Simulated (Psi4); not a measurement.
# SiPH5O2 (SMILES O[SiH2]OP): BLYP/6-31G(d) (spherical functions)

What is the vertical ionisation energy of SiPH5O2 at BLYP/6-31G* (spherical functions)? 

The results are computed with Psi4 1.11.

1 further run of the same task is left out (set aside as unsound or not needed).

### 1 The system as given

SiPH5O2 has 9 atoms, charge 0, and is taken as a singlet. SMILES: `O[SiH2]OP`. The shape is that of a PBE0-D4/def2-TZVP optimisation. This is one conformer, not always the lowest.

Bond lengths: O1–Si2 1.637 Å, Si2–O3 1.648 Å, O3–P4 1.646 Å, O1–H5 0.958 Å, Si2–H6 1.486 Å, Si2–H7 1.473 Å, P4–H8 1.424 Å, P4–H9 1.424 Å. Some angles: O1–Si2–O3 112.6°, Si2–O3–P4 125.8°, O1–Si2–H6 109.8°, O1–Si2–H7 106.9°, O3–Si2–H6 108.4°, O3–Si2–H7 105.8°, Si2–O1–H5 118.2°, O3–P4–H8 98.7°, O3–P4–H9 98.7°, H6–Si2–H7 113.3°.

### 2 Energy and forces at BLYP/6-31G(d) (spherical functions)

The input, run_ase.py:

```python
import numpy as np
from ase.calculators.psi4 import Psi4
from ase import Atoms

atoms = Atoms(['O', 'Si', 'O', 'P', 'H', 'H', 'H', 'H', 'H'], positions=[
    [-0.307900, 1.144300, -1.642900],
    [0.817700, 0.562000, -0.606400],
    [0.302400, -0.778100, 0.201800],
    [-0.942200, -0.834900, 1.277600],
    [-0.998700, 1.706900, -1.290600],
    [1.170600, 1.605300, 0.391300],
    [1.964500, 0.123500, -1.421100],
    [-0.305900, -1.590900, 2.302600],
    [-1.612000, -1.984300, 0.770600],
])
calc = Psi4(atoms=atoms, method='blyp', basis='6-31G*', memory='2200MB', num_threads=1, charge=0, multiplicity=1, label='calc')
calc.psi4.set_options({'puream': True, 'e_convergence': 1e-09, 'd_convergence': 1e-08, 'scf_type': 'pk', 'dft_radial_points': 99, 'dft_spherical_points': 590})
atoms.calc = calc

forces = atoms.get_forces()
print(f'energy: {atoms.get_potential_energy():.6f} eV')
print('forces / eV A^-1')
print(np.round(forces, 5))
```

On the command line:

```console
$ python run_ase.py
```

calc.dat:

```text
[...]
  Running in c1 symmetry.
[...]
  Nuclear repulsion =  233.152845558399036
[...]
  Multiplicity = 1
[...]
  Nalpha       = 25
  Nbeta        = 25
[...]
    Number of basis functions: 74
[...]
   @RKS iter   1:  -783.87559417644047    6.70007e-03   1.34693e-02 ADIIS/DIIS
[...]
   @RKS iter  12:  -784.27244552398292   -8.29914e-12   6.54713e-09 DIIS
[...]
    Orbital Energies [Eh]
    ---------------------
    Doubly Occupied:
       1A    -76.405103     2A    -65.512730     3A    -18.797845
       4A    -18.796215     5A     -6.337651     6A     -5.088144
       7A     -4.565930     8A     -4.562026     9A     -4.557395
      10A     -3.508446    11A     -3.507017    12A     -3.505402
      13A     -0.923912    14A     -0.906046    15A     -0.582712
      16A     -0.501683    17A     -0.430255    18A     -0.390077
      19A     -0.372313    20A     -0.352649    21A     -0.314760
      22A     -0.294140    23A     -0.268438    24A     -0.257647
      25A     -0.210701
[...]
  @RKS Final Energy:  -784.27244552398292
   => Energetics <=
    Nuclear Repulsion Energy =            233.1528455583990365
    One-Electron Energy =               -1547.7203385089781023
    Two-Electron Energy =                 593.6012720375681511
    DFT Exchange-Correlation Energy =     -63.3062246109720448
    Empirical Dispersion Energy =           0.0000000000000000
    VV10 Nonlocal Energy =                  0.0000000000000000
    Total Energy =                       -784.2724455239829240
[...]
 Multipole Moments:
 ------------------------------------------------------------------------------------
     Multipole            Electronic (a.u.)      Nuclear  (a.u.)        Total (a.u.)
 ------------------------------------------------------------------------------------
 L = 1.  Multiply by 2.5417464519 to convert [e a0] to [Debye]
 Dipole X            :         -1.6767429            1.3339041           -0.3428388
 Dipole Y            :         -0.5839252            0.8263463            0.2424211
 Dipole Z            :          0.8845008           -0.5023799            0.3821208
 Magnitude           :                                                    0.5677348
[...]
  -Total Gradient:
     Atom            X                  Y                   Z
    ------   -----------------  -----------------  -----------------
       1        0.001487985002     0.002236237639     0.021938189944
       2       -0.014874106110    -0.007727710014    -0.002998978798
       3       -0.013648007522     0.015511531879     0.006336404302
       4        0.018432396240    -0.007425470570    -0.013846776917
       5        0.012653490355    -0.010295487249    -0.006550559627
       6       -0.002596623769    -0.003619041806    -0.003193031221
       7       -0.003011277046     0.001007184974     0.002171916095
       8       -0.002322191156     0.004254931384    -0.005471214442
       9        0.003886224321     0.006073666170     0.001576779495
[...]
```

On the terminal:

```text
energy: -21341.140263 eV
forces / eV A^-1
[[-0.07652 -0.11499 -1.12811]
 [ 0.76486  0.39737  0.15421]
 [ 0.70181 -0.79764 -0.32583]
 [-0.94783  0.38183  0.71203]
 [-0.65067  0.52942  0.33684]
 [ 0.13352  0.1861   0.16419]
 [ 0.15485 -0.05179 -0.11168]
 [ 0.11941 -0.2188   0.28134]
 [-0.19984 -0.31232 -0.08108]]
```

Wall time 28 s (1 thread of Intel Xeon Platinum 8259CL at 2.50GHz (Skylake/Cascade Lake), shared host); peak memory 1.2 GiB.

### 3 The doublet cation

The input, job.py:

```python
import psi4

psi4.set_memory(2200000000)
psi4.set_num_threads(1)
psi4.set_output_file('run.log', False)

mol = psi4.geometry("""
1 2
O     -0.307900     1.144300    -1.642900
Si     0.817700     0.562000    -0.606400
O      0.302400    -0.778100     0.201800
P     -0.942200    -0.834900     1.277600
H     -0.998700     1.706900    -1.290600
H      1.170600     1.605300     0.391300
H      1.964500     0.123500    -1.421100
H     -0.305900    -1.590900     2.302600
H     -1.612000    -1.984300     0.770600
symmetry c1
""")

psi4.set_options({
    'basis': '6-31G*',
    'reference': 'uks',
    'puream': True,
    'e_convergence': 1e-09,
    'd_convergence': 1e-08,
    'scf_type': 'pk',
    'dft_radial_points': 99,
    'dft_spherical_points': 590,
    'maxiter': 100,
})

result, w = psi4.gradient('blyp', return_wfn=True)
print('gradient / Eh bohr^-1')
print(result.np.round(6))
print(f'energy = {w.energy():.10f} Eh')
for k, v in sorted(psi4.core.scalar_variables().items()):
    print(f'{k:45s} {v:18.10f}')
```

On the command line:

```console
$ python job.py
```

run.log (excerpt; [...] marks lines left out):

```text
[...]
  Running in c1 symmetry.
[...]
  Nuclear repulsion =  233.152845558399036
[...]
  Multiplicity = 2
[...]
  Nalpha       = 25
  Nbeta        = 24
[...]
    Number of basis functions: 74
[...]
   @UKS iter   1:  -783.54957233578102    3.32722e-01   1.30756e-02 ADIIS/DIIS
[...]
   @UKS iter  17:  -783.93897598692433    5.68434e-13   4.47447e-09 DIIS
[...]
   @S^2 Observed:                7.516139815E-01
[...]
  @UKS Final Energy:  -783.93897598692433
   => Energetics <=
    Nuclear Repulsion Energy =            233.1528455583990365
    One-Electron Energy =               -1536.1518654573233107
    Two-Electron Energy =                 582.0318001323482804
    DFT Exchange-Correlation Energy =     -62.9717562203484249
    Empirical Dispersion Energy =           0.0000000000000000
    VV10 Nonlocal Energy =                  0.0000000000000000
    Total Energy =                       -783.9389759869243335
[...]
 Multipole Moments:
 ------------------------------------------------------------------------------------
     Multipole            Electronic (a.u.)      Nuclear  (a.u.)        Total (a.u.)
 ------------------------------------------------------------------------------------
 L = 1.  Multiply by 2.5417464519 to convert [e a0] to [Debye]
 Dipole X            :         -2.1900145            1.3339041           -0.8561104
 Dipole Y            :         -1.0508410            0.8263463           -0.2244947
 Dipole Z            :          1.9516577           -0.5023799            1.4492777
 Magnitude           :                                                    1.6981545
[...]
  -Total Gradient:
     Atom            X                  Y                   Z
    ------   -----------------  -----------------  -----------------
       1       -0.005516416128     0.006825190436     0.007286167893
       2       -0.034482221122    -0.032728644194     0.037616611051
       3        0.022368130844     0.011760167275    -0.028803357392
       4       -0.012171006657     0.040377788793    -0.000781440575
       5        0.019266231659    -0.013916044803    -0.002157297122
       6       -0.000473966586    -0.000965221231    -0.005993507117
       7       -0.002816665194     0.004564507614    -0.001221050497
       8       -0.000790999681    -0.009907834539    -0.011929082431
       9        0.014625826827    -0.005993400756     0.005945167632
[...]
```

On the terminal:

```text
gradient / Eh bohr^-1
[[-0.005516  0.006825  0.007286]
 [-0.034482 -0.032729  0.037617]
 [ 0.022368  0.01176  -0.028803]
 [-0.012171  0.040378 -0.000781]
 [ 0.019266 -0.013916 -0.002157]
 [-0.000474 -0.000965 -0.005994]
 [-0.002817  0.004565 -0.001221]
 [-0.000791 -0.009908 -0.011929]
 [ 0.014626 -0.005993  0.005945]]
energy = -783.9389759869 Eh
CURRENT ENERGY                                   -783.9389759869
CURRENT REFERENCE ENERGY                         -783.9389759869
DD SOLVATION ENERGY                                 0.0000000000
DFT FUNCTIONAL TOTAL ENERGY                      -783.9389759869
DFT TOTAL ENERGY                                 -783.9389759869
DFT VV10 ENERGY                                     0.0000000000
DFT XC ENERGY                                     -62.9717562203
GRID ELECTRONS ALPHA                               25.0000001184
GRID ELECTRONS BETA                                24.0000000471
GRID ELECTRONS TOTAL                               49.0000001655
NUCLEAR REPULSION ENERGY                          233.1528455584
ONE-ELECTRON ENERGY                             -1536.1518654573
PCM POLARIZATION ENERGY                             0.0000000000
PE ENERGY                                           0.0000000000
SCF ITERATION ENERGY                             -783.9389759869
SCF ITERATIONS                                     17.0000000000
SCF TOTAL ENERGY                                 -783.9389759869
TWO-ELECTRON ENERGY                               582.0318001323
XC GRID RADIAL POINTS                              99.0000000000
XC GRID SPHERICAL POINTS                          590.0000000000
XC GRID TOTAL POINTS                           499394.0000000000
```

Wall time 43 s (1 thread of Intel Xeon Platinum 8259CL at 2.50GHz (Skylake/Cascade Lake), shared host); peak memory 1.2 GiB.

### 4 Results

At BLYP/6-31G* (spherical functions):

| quantity | value |
| --- | --- |
| singlet SiPH5O2: total energy | -784.27245 Eh |
| singlet SiPH5O2: dipole moment | 1.44 D |
| singlet SiPH5O2: HOMO energy | -5.73 eV |
| singlet SiPH5O2: LUMO energy | -0.72 eV |
| singlet SiPH5O2: HOMO–LUMO gap | 5.01 eV |
| singlet SiPH5O2: largest force on an atom | 1.245 eV/Å |
| doublet cation: total energy | -783.93898 Eh |
| doublet cation: HOMO energy (highest over α and β) | -12.56 eV |
| doublet cation: LUMO energy (lowest over α and β) | -12.20 eV |
| doublet cation: ⟨S²⟩ | 0.752 |
| doublet cation: largest force on an atom | 3.117 eV/Å |
| vertical ionisation energy (to the doublet cation) | 9.074 eV |

**Reading.** The vertical ionisation energy comes to 9.07 eV (209 kcal/mol). The largest force (singlet SiPH5O2) is 1.25 eV/Å: the shape isn't a stationary point for this species at this level. −ε(HOMO) before ionisation, 5.73 eV, is 3.34 eV below this ionisation energy.
